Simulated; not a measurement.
# Mo2Se3S: band edges up the ladder, part 4 of 4

Aim: the gap, band edges and levels at named points of Mo2Se3S.

DFT PBE+D3(BJ), scalar-relativistic, plane waves, PAW.

**5. Band edges over the whole zone**

The input, input.yaml:

```yaml
crystal:
  lattice:
    - [6.4852495346, -0.0020249468, 0.0]
    - [-1.6221892113, 2.8097141335, 0.0]
    - [0.0, 0.0, 12.6022139525]
  atoms:
    - { symbol: Mo, position: [0.1621785463, 0.6621785463, 0.2522013853] }
    - { symbol: Mo, position: [0.669018771, 0.669018771, 0.2526599166] }
    - { symbol: Mo, position: [0.3378214537, 0.3378214537, 0.7522013853] }
    - { symbol: Mo, position: [0.830981229, 0.330981229, 0.7526599166] }
    - { symbol: Se, position: [0.166447307, 0.666447307, 0.619460555] }
    - { symbol: Se, position: [0.6691732948, 0.6691732948, 0.6166269879] }
    - { symbol: Se, position: [0.333552693, 0.333552693, 0.119460555] }
    - { symbol: Se, position: [0.8308267052, 0.3308267052, 0.1166269879] }
    - { symbol: Se, position: [0.1679154394, 0.6679154394, 0.8858179501] }
    - { symbol: S, position: [0.6675158855, 0.6675158855, 0.8732332051] }
    - { symbol: Se, position: [0.3320845606, 0.3320845606, 0.3858179501] }
    - { symbol: S, position: [0.8324841145, 0.3324841145, 0.3732332051] }
basis:
  ecutwfc: 420
kpoints:
  mp_grid: { grid: [10, 10, 2] }
  band_path: { path: [VBM, CBM], npoints: 2 }
hamiltonian:
  xc: pbe
  dispersion: d3bj
scf:
  occupations: { method: gaussian, width: 0.02 }
output:
  forces: true
  stress: true
  eigenvalues: true
```

Command:

```sh
$ dft run input.yaml --threads 4 --pin off --max-ram 10240MiB --backend cpu --events-out ev --progress --plain --runs-dir out
```

Output (excerpt; [...] marks lines left out):

```text
Warning: RAYON_NUM_THREADS=4 ignored (pool sized by the plan → 4); use --threads N
[...]
Pseudopotentials: kind: paw
Pseudopotential: Mo, paw, valence charge 14, recommended cutoff 420 eV (normal), Mo.paw
Pseudopotential: Se, paw, valence charge 16, recommended cutoff 420 eV (normal), Se.paw
Pseudopotential: S, paw, valence charge 6, recommended cutoff 420 eV (normal), S.paw
Functional definition: PBE
[...]
Crystal: 12 atoms, lattice volume = 229.592 Å³
[...]
  atom   5  Se     0.00023639     0.00013648     0.00056382
  atom   6  Se    -0.00002616    -0.00001511    -0.00010612
  atom   7  Se    -0.00023639    -0.00013648     0.00056382
  atom   8  Se     0.00002616     0.00001511    -0.00010612
[...]
--- Stress (GPa, compression-positive) ---
        0.007245      -0.001407       0.000000
       -0.001407       0.008870      -0.000000
        0.000000      -0.000000      -0.000867
  P = ⅓ Tr σ = 0.0051 GPa (0.051 kbar)
--- Band table (eV; the first three rows and the last of 72) ---
[...]
```

It took 3.7 min on 4 threads of Arm Neoverse V1, shared host; peak memory 1.4 GiB.

**6. Levels with PBE+D3(BJ)**

Changes to input.yaml since step 5:

```diff
@@ -22,3 +22,3 @@
   mp_grid: { grid: [10, 10, 2] }
-  band_path: { path: [VBM, CBM], npoints: 2 }
+  band_path: { path: [[0.0, 0.0, 0.0], [0.364583, -0.364583, 0.0]], npoints: 1 }
 hamiltonian:
@@ -28,2 +28,3 @@
   occupations: { method: gaussian, width: 0.02 }
+  n_extra_bands: 9
 output:
@@ -32 +33,5 @@
   eigenvalues: true
+  write_density: true
+  write_potential: true
+  elf: true
+  volumetric_format: npy
```

Command:

```sh
$ dft run input.yaml --threads 4 --pin off --max-ram 10240MiB --backend cpu --events-out ev --progress --plain --runs-dir out
```

Output (excerpt; [...] marks lines left out):

```text
Warning: RAYON_NUM_THREADS=4 ignored (pool sized by the plan → 4); use --threads N
scf.n_extra_bands = 9 over 82 filled bands (N_el = 164.0): the run solves 91 bands
[...]
[... 4 set-up lines as earlier in the session ...]
[...]
  atom   5  Se     0.00023620     0.00013637     0.00053465
  atom   6  Se    -0.00002513    -0.00001451    -0.00013366
  atom   7  Se    -0.00023620    -0.00013637     0.00053465
  atom   8  Se     0.00002513     0.00001451    -0.00013366
[...]
--- Stress (GPa, compression-positive) ---
        0.007405      -0.001408       0.000000
       -0.001408       0.009031      -0.000000
        0.000000      -0.000000      -0.000789
  P = ⅓ Tr σ = 0.0052 GPa (0.052 kbar)
--- Band table (eV; the first three rows and the last of 72) ---
[...]
```

It took 81 s on 4 threads of Arm Neoverse V1, shared host; peak memory 1.3 GiB.

Levels at named points, in eV from the top of the last band filled by count:

| point | band 80 | band 81 | band 82 | band 83 | band 84 | band 85 |
| --- | --- | --- | --- | --- | --- | --- |
| Γ | -0.95 | -0.74 | 0.00 | 1.57 | 1.62 | 1.81 |
| bottom* | -1.16 | -0.64 | -0.41 | 0.71 | 1.13 | 1.19 |

* Points where the relaxation's level has its edges, typed into the path; another level's edges can lie beside them.

**7. All levels side by side**

| level | k mesh | gap (eV) | least direct gap (eV) | top at | bottom at | CPU time (s) |
| --- | --- | --- | --- | --- | --- | --- |
| PBE+D3(BJ) | 10×10×2 | 0.71 | 1.12 | Γ | (0.36, -0.36, 0.00) | 320 |

Gaps are by band count over the mesh and the named points; a gap of 0 means that the bands overlap or touch.

**8. Outcome**

The summary covers parts 1 to 4. Changes of volume or cell count from the first structure of part 1.

| quantity | value |
| --- | --- |
| relaxed cell | a = 3.244 Å, b = 5.615 Å, c = 12.602 Å, α = 90.00°, β = 90.00°, γ = 90.00° |
| space group (0.01 Å) | Pmn2_1 (No. 31) |
| volume | 19.13 Å³/atom |
| gap, PBE+D3(BJ) | 0.71 eV, indirect |

What this shows: The cell shrank by 2.1 % in volume on relaxing. At PBE+D3(BJ) the gap is 0.71 eV, from Γ to (0.36, -0.36, 0.00).

The gaps are Kohn-Sham values of a semilocal functional, not quasiparticle or optical gaps. Such gaps usually fall short of the measured ones.
